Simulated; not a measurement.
# NbSn2Te3: a closer look at a trial structure, part 2 of 3

Aim: for this structure of NbSn2Te3, see whether it has a gap, which orbitals make up the states near it and how charge is shared, tighten the relaxation and test it by its phonons.

DFT PBE, scalar-relativistic, plane waves, PAW. Earlier steps stand in the parts before.

### Step 3. Tight relaxation for the response runs, on the response runs' mesh and smearing

Input file input.yaml:

```yaml
crystal:
  lattice:
    - [3.7909765844, 0.0, 0.0]
    - [-1.8954882922, 3.2830820272, 0.0]
    - [0.0, 0.0, 14.0493763955]
  atoms:
    - { symbol: Nb, position: [0.0, 0.0, 0.0] }
    - { symbol: Sn, position: [0.3333333333, 0.6666666667, 0.3451516428] }
    - { symbol: Sn, position: [0.6666666667, 0.3333333333, 0.6548483572] }
    - { symbol: Te, position: [0.3333333333, 0.6666666667, 0.8717571722] }
    - { symbol: Te, position: [0.6666666667, 0.3333333333, 0.1282428278] }
    - { symbol: Te, position: [0.0, 0.0, 0.5] }
basis:
  ecutwfc: 420
kpoints:
  mp_grid: { grid: [12, 12, 4] }
hamiltonian:
  xc: pbe
scf:
  occupations: { method: fermi_dirac, width: 0.15 }
output:
  forces: true
  stress: true
  eigenvalues: true
relax:
  adjacent_minimum: "off"
  f_tol: 0.001
  max_steps: 60
  cell: { stress_tol: 0.01 }
```

Started as:

```bash
$ dft run input.yaml --threads 1 --pin off --max-ram 2560MiB --backend cpu --events-out ev --progress --plain --runs-dir out
```

Log:

```text
Warning: RAYON_NUM_THREADS=1 ignored (pool sized by the plan → 1); use --threads N
band count auto-derived: 55 (N_el = 89.0; filled up to band 45; 54 by the electrons, moments and atoms)
Engine: dft, aarch64-unknown-linux-gnu
Pseudopotentials: kind: paw
Pseudopotential: Nb, paw, valence charge 13, recommended cutoff 420 eV (normal), Nb.paw
Pseudopotential: Sn, paw, valence charge 14, recommended cutoff 420 eV (normal), Sn.paw
Pseudopotential: Te, paw, valence charge 16, recommended cutoff 420 eV (normal), Te.paw
Functional definition: PBE
  parameter kappa = 0.804
  parameter beta = 0.06672455060314922
  exchange = pbe_x(kappa = kappa, mu = beta*pi^2/3)
  correlation = pbe_c(beta = beta)
Crystal: 6 atoms, lattice volume = 174.860 Å³
Basis set: ecut = 420 eV, 3431 PW (Γ), exchange–correlation on 54×54×192 points (8 copies of the dense FFT grid, shifted against one another)
Bands: 55, of which v1, the nominal top of the filled ones, is band 45 counted from 1 (44 counted from 0)
Symmetry: 12 space group operations
Space group: P-3m1 (ITA 164), of the structure as read, at distance tolerance 5.6e-5 Å
k-points: 69 of 576
Non-local potential: Nb, projectors of the file, l = 0: 3, l = 1: 2, l = 2: 2, l = 3: 1
Non-local potential: Sn, projectors of the file, l = 0: 2, l = 1: 2, l = 2: 2, l = 3: 2
Non-local potential: Te, projectors of the file, l = 0: 2, l = 1: 2, l = 2: 2, l = 3: 2
PAW form: soft (Blöchl's): semilocal exchange-correlation on the pseudo side does not see the compensation charge
PAW one-centre angular grid: Nb, 590 points (default); XC on 64 Gauss nodes
PAW one-centre angular grid: Sn, 590 points (default); XC on 64 Gauss nodes
PAW one-centre angular grid: Te, 590 points (default); XC on 64 Gauss nodes
Initial density: superposition of atomic densities (neutral atoms: chi_scale 0, normalization atom), corrected by the library's trained network
Initial wavefunctions: pseudopotential atomic-orbital guess
Functional: x = pbe(κ = 0.804, μ = 0.2195149727645171), c = pbe(β = 0.06672455060314922)
SCF iter   1: F=—  HF=-37541.666822 eV  |F-HF|=—  |Δ(HF+E_count)|=         —  Δρ=2.05e-3  dr2=1.34e-2  ethr=1.77e-3  ⟨swp⟩=7.6  Hψ=15105  notcnv=0
preconditioner: auto → Kerker (q_TF=auto, 2.438 Å⁻¹)  [metal: Δε(μ)=0.016 eV  Ē_g=7.383 eV  σ=0.150 eV  W_gap=0.03  n_scr=52 (ndim 8)  ℏωp=15.6 eV  f_vac=0.006  D(μ)=3.13/eV (n_scr^D=8)]
SCF iter   2: F=—  HF=-37541.667123 eV  |F-HF|=—  |Δ(HF+E_count)|=   3.00e-4  Δρ=1.29e-3  dr2=8.88e-3  ethr=1.51e-5  ⟨swp⟩=2.0  Hψ=5845  notcnv=0
SCF iter   3: F=—  HF=-37541.666703 eV  |F-HF|=—  |Δ(HF+E_count)|=   4.20e-4  Δρ=2.72e-4  dr2=1.76e-3  ethr=9.98e-6  ⟨swp⟩=2.0  Hψ=3949  notcnv=0
SCF iter   4: F=—  HF=-37541.666637 eV  |F-HF|=—  |Δ(HF+E_count)|=   6.63e-5  Δρ=1.06e-4  dr2=2.05e-4  ethr=1.98e-6  ⟨swp⟩=1.1  Hψ=3809  notcnv=0
SCF iter   5: F=—  HF=-37541.666630 eV  |F-HF|=—  |Δ(HF+E_count)|=   6.82e-6  Δρ=4.45e-5  dr2=2.14e-5  ethr=2.30e-7  ⟨swp⟩=1.5  Hψ=3984  notcnv=0
SCF iter   6: F=—  HF=-37541.666625 eV  |F-HF|=—  |Δ(HF+E_count)|=   4.23e-6  Δρ=1.94e-5  dr2=3.37e-6  ethr=2.41e-8  ⟨swp⟩=2.0  Hψ=4719  notcnv=0
SCF iter   7: F=—  HF=-37541.666625 eV  |F-HF|=—  |Δ(HF+E_count)|=   2.79e-7  Δρ=7.18e-6  dr2=4.23e-7  ethr=3.79e-9  ⟨swp⟩=2.2  Hψ=5420  notcnv=0
SCF iter   8: F=-37541.666625 eV  HF=-37541.666625 eV  |F-HF|=1.44e-8  |Δ(HF+E_count)|=   1.29e-8  Δρ=2.65e-6  dr2=3.78e-8  ethr=1.12e-10  ⟨swp⟩=7.2  Hψ=15437  notcnv=0
SCF 1 converged in 8 iterations: F = -37541.666625 eV  dr2 = 3.78e-8
relax step   1: F+E_penalty+E_count = -37541.66662517 eV  Δ(F+E_penalty+E_count) = +0.000e0 eV  max|allowed force component| = 3.597e-2 eV/Å  Δτ_max = 0.0000 Å  P = +0.085 GPa  Ω = 174.860 Å³  (8 SCF iters, dr2 threshold 1.00e-7 eV, accepted)
Crystal: 6 atoms, lattice volume = 174.972 Å³
Initial density: handed on by an earlier stage of this run
Initial wavefunctions: those handed on with the density
iter 1 solved again at ethr=3.22e-7 eV; its pass at ethr=3.10e-3 eV (dr2=2.86e-4 eV) is discarded
SCF iter   1: F=—  HF=-37541.666938 eV  |F-HF|=—  |Δ(HF+E_count)|=         —  Δρ=2.17e-4  dr2=2.75e-4  ethr=3.22e-7  ⟨swp⟩=3.0  Hψ=17386  notcnv=0
preconditioner: auto → Kerker (q_TF=auto, 2.438 Å⁻¹)  [metal: Δε(μ)=0.015 eV  Ē_g=7.381 eV  σ=0.150 eV  W_gap=0.03  n_scr=52 (ndim 8)  ℏωp=15.6 eV  f_vac=0.004  D(μ)=3.15/eV (n_scr^D=8)]
SCF iter   2: F=—  HF=-37541.666926 eV  |F-HF|=—  |Δ(HF+E_count)|=   1.15e-5  Δρ=1.43e-4  dr2=1.71e-4  ethr=3.09e-7  ⟨swp⟩=1.0  Hψ=3795  notcnv=0
SCF iter   3: F=—  HF=-37541.666907 eV  |F-HF|=—  |Δ(HF+E_count)|=   1.88e-5  Δρ=3.06e-5  dr2=2.22e-5  ethr=1.92e-7  ⟨swp⟩=1.6  Hψ=3850  notcnv=0
SCF iter   4: F=—  HF=-37541.666911 eV  |F-HF|=—  |Δ(HF+E_count)|=   3.61e-6  Δρ=1.44e-5  dr2=1.99e-6  ethr=2.49e-8  ⟨swp⟩=1.2  Hψ=3814  notcnv=0
iter 5 did not close the SCF: its close was put off for the readings that it lacked (scf_convergence_deferred on its scf_iter line)
SCF iter   5: F=-37541.666911 eV  HF=-37541.666911 eV  |F-HF|=5.86e-8  |Δ(HF+E_count)|=   8.37e-8  Δρ=5.46e-6  dr2=1.22e-7  ethr=2.24e-9  ⟨swp⟩=2.2  Hψ=5526  notcnv=0
SCF iter   6: F=-37541.666911 eV  HF=-37541.666911 eV  |F-HF|=1.99e-9  |Δ(HF+E_count)|=   3.85e-9  Δρ=1.90e-6  dr2=1.13e-8  ethr=1.37e-10  ⟨swp⟩=4.0  Hψ=16118  notcnv=0
SCF 2 converged in 6 iterations: F = -37541.666911 eV  dr2 = 1.13e-8
relax step   2: F+E_penalty+E_count = -37541.66691087 eV  Δ(F+E_penalty+E_count) = -2.857e-4 eV  max|allowed force component| = 2.461e-2 eV/Å  Δτ_max = 0.0095 Å  P = -0.088 GPa  Ω = 174.972 Å³  energy of the carried Pulay correction = -1.972e-5 eV  (6 SCF iters, dr2 threshold 1.23e-7 eV, accepted)
Crystal: 6 atoms, lattice volume = 174.831 Å³
iter 1 solved again at ethr=2.75e-7 eV; its pass at ethr=3.10e-3 eV (dr2=2.45e-4 eV) is discarded
SCF iter   1: F=—  HF=-37541.667099 eV  |F-HF|=—  |Δ(HF+E_count)|=         —  Δρ=1.13e-4  dr2=2.39e-4  ethr=2.75e-7  ⟨swp⟩=2.7  Hψ=16011  notcnv=0
preconditioner: auto → Kerker (q_TF=auto, 2.438 Å⁻¹)  [metal: Δε(μ)=0.014 eV  Ē_g=7.388 eV  σ=0.150 eV  W_gap=0.02  n_scr=52 (ndim 8)  ℏωp=15.6 eV  f_vac=0.004  D(μ)=3.14/eV (n_scr^D=8)]
SCF iter   2: F=—  HF=-37541.667094 eV  |F-HF|=—  |Δ(HF+E_count)|=   4.71e-6  Δρ=6.64e-5  dr2=1.03e-4  ethr=2.68e-7  ⟨swp⟩=1.0  Hψ=3795  notcnv=0
SCF iter   3: F=—  HF=-37541.667088 eV  |F-HF|=—  |Δ(HF+E_count)|=   5.95e-6  Δρ=1.58e-5  dr2=3.93e-6  ethr=1.15e-7  ⟨swp⟩=1.0  Hψ=3795  notcnv=0
SCF iter   4: F=—  HF=-37541.667085 eV  |F-HF|=—  |Δ(HF+E_count)|=   3.68e-6  Δρ=5.25e-6  dr2=3.54e-7  ethr=4.41e-9  ⟨swp⟩=1.8  Hψ=3891  notcnv=0
SCF iter   5: F=—  HF=-37541.667085 eV  |F-HF|=—  |Δ(HF+E_count)|=   1.80e-8  Δρ=2.58e-6  dr2=4.70e-8  ethr=3.97e-10  ⟨swp⟩=2.5  Hψ=6569  notcnv=0
SCF iter   6: F=-37541.667085 eV  HF=-37541.667085 eV  |F-HF|=2.44e-9  |Δ(HF+E_count)|=   5.89e-9  Δρ=8.49e-7  dr2=4.78e-9  ethr=4.25e-11  ⟨swp⟩=4.9  Hψ=12207  notcnv=0
SCF 3 converged in 6 iterations: F = -37541.667085 eV  dr2 = 4.78e-9
relax step   3: F+E_penalty+E_count = -37541.66708462 eV  Δ(F+E_penalty+E_count) = -1.737e-4 eV  max|allowed force component| = 3.626e-3 eV/Å  Δτ_max = 0.0034 Å  P = +0.007 GPa  Ω = 174.831 Å³  energy of the carried Pulay correction = +5.111e-6 eV  (6 SCF iters, dr2 threshold 3.78e-8 eV, accepted)
[... 10 lines left out ...]
relax step   4: F+E_penalty+E_count = -37541.66709178 eV  Δ(F+E_penalty+E_count) = -7.165e-6 eV  max|allowed force component| = 1.948e-3 eV/Å  Δτ_max = 0.0009 Å  P = +0.009 GPa  Ω = 174.861 Å³  energy of the carried Pulay correction = -2.113e-7 eV  (6 SCF iters, dr2 threshold 1.11e-9 eV, accepted)
[... 11 lines left out ...]
relax step   5: F+E_penalty+E_count = -37541.66708600 eV  Δ(F+E_penalty+E_count) = +5.787e-6 eV  max|allowed force component| = 1.044e-3 eV/Å  Δτ_max = 0.0019 Å  P = +0.004 GPa  Ω = 174.986 Å³  energy of the carried Pulay correction = -2.221e-5 eV  (7 SCF iters, dr2 threshold 1.11e-9 eV, accepted)
[... 10 lines left out ...]
relax step   6: F+E_penalty+E_count = -37541.66708510 eV  Δ(F+E_penalty+E_count) = +8.984e-7 eV  max|allowed force component| = 7.649e-6 eV/Å  Δτ_max = 0.0001 Å  P = +0.000 GPa  Ω = 174.994 Å³  energy of the carried Pulay correction = -2.365e-5 eV  (6 SCF iters, dr2 threshold 6.81e-11 eV, accepted)
Initial wavefunctions: pseudopotential atomic-orbital guess (no wavefunctions were taken with the density)
iter 1 solved again at ethr=2.21e-7 eV; its pass at ethr=3.10e-3 eV (dr2=1.96e-4 eV) is discarded
SCF iter   1: F=—  HF=-37541.667086 eV  |F-HF|=—  |Δ(HF+E_count)|=         —  Δρ=4.14e-5  dr2=6.39e-8  ethr=2.21e-7  ⟨swp⟩=4.0  Hψ=25565  notcnv=0
eigensolver tolerance schedule: the retry pair's looser diagonalisation over-reported the residual by 3072.97 of it (diagonalisation noise at 0.28 of the residual, at the tolerance the schedule requests for it); recorded, not acted on — ethr = c·dr2/N_el stays at c = 1.0e-1
SCF iter   2: F=—  HF=-37541.667107 eV  |F-HF|=—  |Δ(HF+E_count)|=   2.11e-5  Δρ=2.10e-5  dr2=1.65e-8  ethr=7.18e-11  ⟨swp⟩=3.0  Hψ=7583  notcnv=0
SCF iter   3: F=—  HF=-37541.667116 eV  |F-HF|=—  |Δ(HF+E_count)|=   8.95e-6  Δρ=5.45e-7  dr2=8.31e-11  ethr=1.86e-11  ⟨swp⟩=1.1  Hψ=3805  notcnv=0
SCF iter   4: F=—  HF=-37541.667116 eV  |F-HF|=—  |Δ(HF+E_count)|=   4.69e-9  Δρ=8.64e-8  dr2=7.65e-12  ethr=1.00e-12  ⟨swp⟩=2.0  Hψ=4375  notcnv=0
iter 5 did not close the SCF: its close was put off for the readings that it lacked (scf_convergence_deferred on its scf_iter line)
SCF iter   5: F=-37541.667116 eV  HF=-37541.667116 eV  |F-HF|=0.00e0  |Δ(HF+E_count)|=  7.28e-12  Δρ=1.48e-8  dr2=7.83e-13  ethr=1.00e-12  ⟨swp⟩=1.0  Hψ=3795  notcnv=0
iter 6 did not close the SCF: its close was put off for the readings that it lacked (scf_convergence_deferred on its scf_iter line)
SCF iter   6: F=-37541.667116 eV  HF=-37541.667116 eV  |F-HF|=1.46e-11  |Δ(HF+E_count)|=  1.46e-11  Δρ=5.40e-9  dr2=3.17e-13  ethr=1.00e-12  ⟨swp⟩=1.0  Hψ=3795  notcnv=0
iter 7 did not close the SCF: its close was put off for the readings that it lacked (scf_convergence_deferred on its scf_iter line)
SCF iter   7: F=-37541.667116 eV  HF=-37541.667116 eV  |F-HF|=7.28e-12  |Δ(HF+E_count)|=  7.28e-12  Δρ=3.67e-9  dr2=8.19e-14  ethr=1.00e-12  ⟨swp⟩=1.0  Hψ=3795  notcnv=0
iter 8 did not close the SCF: its close was put off for the readings that it lacked (scf_convergence_deferred on its scf_iter line)
SCF iter   8: F=-37541.667116 eV  HF=-37541.667116 eV  |F-HF|=7.28e-12  |Δ(HF+E_count)|=    0.00e0  Δρ=1.47e-9  dr2=7.33e-15  ethr=1.00e-12  ⟨swp⟩=1.0  Hψ=3795  notcnv=0
SCF iter   9: F=-37541.667116 eV  HF=-37541.667116 eV  |F-HF|=0.00e0  |Δ(HF+E_count)|=  7.28e-12  Δρ=2.87e-10  dr2=1.98e-16  ethr=1.00e-12  ⟨swp⟩=3.1  Hψ=11533  notcnv=0
SCF 7 converged in 9 iterations: F = -37541.667116 eV  dr2 = 1.98e-16
relax step   7: F+E_penalty+E_count = -37541.66711594 eV  Δ(F+E_penalty+E_count) = -3.084e-5 eV  max|allowed force component| = 4.637e-6 eV/Å  Δτ_max = 0.0000 Å  P = -0.000 GPa  Ω = 174.994 Å³  stress off target by 1.02e-3 GPa  SCF on the basis re-selected at this cell (its energy is not comparable with the rows above)  (9 SCF iters)
basis re-selected at this cell: Δ(F+E_penalty+E_count) = -3.084e-5 eV, ΔP = -0.000 GPa vs the last step (what re-selecting the basis moved, of the pressure what is left beyond the Pulay correction that the steps carried, after the strain that the cell walked since its last selection, with what the two solves' SCF thresholds leave and, on support functions, any second-order correction that the steps lacked; it is no measure of the basis error at this ecutwfc). This SCF's stress stands 1.02e-3 GPa from its target on what of the cell is left free (relax.cell.stress_tol is 1.00e-2 GPa) and its largest allowed force component is 4.64e-6 eV/Å (relax.f_tol is 1.00e-3 eV/Å): within both
SCF converged after 9 iterations
Free energy (F): -37541.667116 eV
Harris-Foulkes:  -37541.667116 eV  (|F-HF|=0.00e0)
Internal energy: -37541.431980 eV  (E = F + TS)
E sigma→0 (E₀):  -37541.549548 eV
Entropy (-TS):   -0.235136 eV (-39.189 meV/atom)
Fermi energy:    10.418595 eV
--- Per-component energies (eV) ---
  E_band       = -1063.778656
  E_kinetic    = 1303.984857
  E_local      = -6718.921910  (includes V_loc(G=0)·N_el)
  E_nonlocal   = -875.891223
  E_hartree    = 3946.950296
  E_xc         = -1313.129854
  E_vxc        = -716.414247  (∫ρ·V_xc dr)
  E_paw        = -25328.593304  (= ΣΔE_a)
  E_vpaw       = -1950.436175  (= ΣTr[D̂ρ^β])
  E_aug_tail   = -0.000549  (compensation charges beyond the density's cutoff)
  E_ewald      = -8555.830292
  E_smearing   = -0.235136  (= −TS)
  E_closure    = 0.000000  (closes the sum)
  Σ components = -37541.667116   (vs F -37541.667116, Δ=0.00e0)
--- Forces (eV/Å), atoms counted from 1 ---
  atom   1  Nb    -0.00000000    -0.00000000     0.00000000
  atom   2  Sn     0.00000000    -0.00000000     0.00000464
  atom   3  Sn    -0.00000000     0.00000000    -0.00000464
  atom   4  Te    -0.00000000    -0.00000000    -0.00000363
  atom   5  Te    -0.00000000     0.00000000     0.00000363
  atom   6  Te    -0.00000000     0.00000000     0.00000000
  max |Σ_I F_I| component: 4.63e-18 eV/Å
--- Stress (GPa, compression-positive) ---
       -0.000579       0.000000       0.000000
       -0.000000      -0.000579       0.000000
       -0.000000       0.000000       0.001023
  P = ⅓ Tr σ = -0.0000 GPa (-0.000 kbar)
--- Band table (eV; the first three rows and the last of 69) ---
  k-point 0: bands = ["-45.0717", "-26.6486", "-26.6237", "-26.6237", "-26.5576", "-26.5576", "-26.4322", "-26.4322", "-26.4290", "-26.4290", "-26.4095", "-26.4095", "-26.4091", "-26.4091", "-26.3991", "-26.3982", "-21.1253", "-21.1253", "-21.0845", "-11.2599", "-11.2569", "-11.2464", "-11.2464", "-11.2451", "-11.2451", "-11.2299", "-11.2299", "-11.2297", "-11.2297", "-2.5305", "-1.9767", "-1.2530", "1.4747", "3.3503", "5.8972", "6.8387", "8.1028", "8.1028", "9.9455", "10.1741", "10.3523", "10.3523", "10.3816", "10.3816", "10.9162", "10.9162", "12.5024", "13.5604", "13.5604", "14.1066", "14.1066", "14.9037", "14.9037", "14.9270", "15.3711"]
  k-point 1: bands = ["-45.0717", "-26.6486", "-26.6237", "-26.6237", "-26.5576", "-26.5576", "-26.4322", "-26.4322", "-26.4290", "-26.4290", "-26.4095", "-26.4095", "-26.4091", "-26.4091", "-26.3991", "-26.3982", "-21.1253", "-21.1253", "-21.0845", "-11.2598", "-11.2569", "-11.2464", "-11.2464", "-11.2451", "-11.2451", "-11.2299", "-11.2299", "-11.2297", "-11.2297", "-2.5280", "-1.9858", "-1.2418", "1.4443", "3.4524", "5.5254", "7.3818", "8.1028", "8.1028", "9.2333", "10.3520", "10.3520", "10.3824", "10.3824", "10.5904", "10.9150", "10.9150", "12.6478", "13.5966", "13.5966", "14.0364", "14.0364", "14.7498", "14.9481", "14.9481", "15.3720"]
  k-point 2: bands = ["-45.0717", "-26.6486", "-26.6237", "-26.6237", "-26.5576", "-26.5576", "-26.4322", "-26.4322", "-26.4290", "-26.4290", "-26.4095", "-26.4095", "-26.4091", "-26.4091", "-26.3991", "-26.3982", "-21.1253", "-21.1253", "-21.0845", "-11.2599", "-11.2569", "-11.2464", "-11.2464", "-11.2451", "-11.2451", "-11.2299", "-11.2299", "-11.2297", "-11.2297", "-2.5254", "-1.9947", "-1.2307", "1.4152", "3.5672", "5.2554", "8.1028", "8.1028", "8.1928", "8.3946", "10.3517", "10.3517", "10.3833", "10.3833", "10.7473", "10.9138", "10.9138", "12.8112", "13.6449", "13.6449", "13.9580", "13.9580", "14.5900", "14.9886", "14.9886", "15.3730"]
  k-point 68: bands = ["-45.0652", "-26.6439", "-26.6260", "-26.6260", "-26.5527", "-26.5527", "-26.4312", "-26.4266", "-26.4266", "-26.4245", "-26.4109", "-26.4109", "-26.4094", "-26.4094", "-26.3939", "-26.3939", "-21.1940", "-21.1940", "-21.0505", "-11.2561", "-11.2495", "-11.2467", "-11.2467", "-11.2298", "-11.2298", "-11.2214", "-11.2213", "-11.2200", "-11.2200", "-0.4687", "-0.3089", "-0.3089", "3.7385", "3.7385", "6.0214", "6.1417", "6.1417", "6.5298", "6.8750", "6.8750", "7.2991", "7.6284", "7.6284", "9.8168", "9.8168", "10.1785", "11.3296", "11.6062", "11.6062", "12.4291", "12.4413", "12.4413", "14.3753", "14.3753", "15.9624"]
--- Relaxed structure (6 steps of the walk, 6 accepted, 1 SCFs on fresh bases) ---
  F+E_penalty+E_count = -37541.66711594 eV   max|allowed force component| = 4.637e-6 eV/Å   (the final SCF, on the basis selected at the relaxed cell)
  cell:  # Å, volume = 174.9943 Å³
    - [3.785834842576082, -6.212739661289536e-33, 1.0367368420090457e-18]
    - [-1.892917421288041, 3.2786291482031484, -5.183684210045229e-19]
    - [3.8421514330894644e-18, -1.0322691734445775e-32, 14.09840227542359]
  atoms:
    - { symbol: Nb, position: [-1.6552077594007871e-35, -1.2068536796582217e-35, -2.5723613204468717e-21] }
    - { symbol: Sn, position: [0.3333333333333333, 0.6666666666666666, 0.34491654904944513] }
    - { symbol: Sn, position: [0.6666666666666666, 0.3333333333333333, 0.655083450950555] }
    - { symbol: Te, position: [0.3333333333333333, 0.6666666666666666, 0.8719338951067606] }
    - { symbol: Te, position: [0.6666666666666666, 0.3333333333333333, 0.12806610489323939] }
    - { symbol: Te, position: [9.62964972193618e-35, -9.318743602423964e-36, 0.5] }
```

It took 7.5 min on 1 thread of Arm Neoverse N1, shared host; peak memory 0.75 GiB.

Relaxation path:

```csv
step,E - E(step 1) (eV/cell),largest force component (eV/Å),pressure (GPa),volume (Å³)
1,0.0000,0.0360,0.08,174.86
2,-0.0003,0.0246,-0.09,174.97
3,-0.0005,0.0036,0.01,174.83
4,-0.0005,0.0019,0.01,174.86
5,-0.0005,0.0010,0.00,174.99
6,-0.0005,0.0000,0.00,174.99
7,-0.0005,0.0000,0.00,174.99
```

Step 1 is the start. Step 7 repeats the geometry before it on a plane-wave basis chosen anew for that cell, so its energy need not be comparable with the rows above.

|  | before | after | change |
| --- | --- | --- | --- |
| a (Å) | 3.791 | 3.786 | -0.1 % |
| b (Å) | 3.791 | 3.786 | -0.1 % |
| c (Å) | 14.049 | 14.098 | +0.3 % |
| volume (Å³/atom) | 29.14 | 29.17 | +0.1 % |
| shortest distance (Å) | 2.835 | 2.835 | 0.0 % |
| space group (0.01 Å) | P-3m1 | P-3m1 | same |

The run keeps the 12 symmetry operations of the start, so it could not have lowered the symmetry.

(Continued in part 3 of 3.)
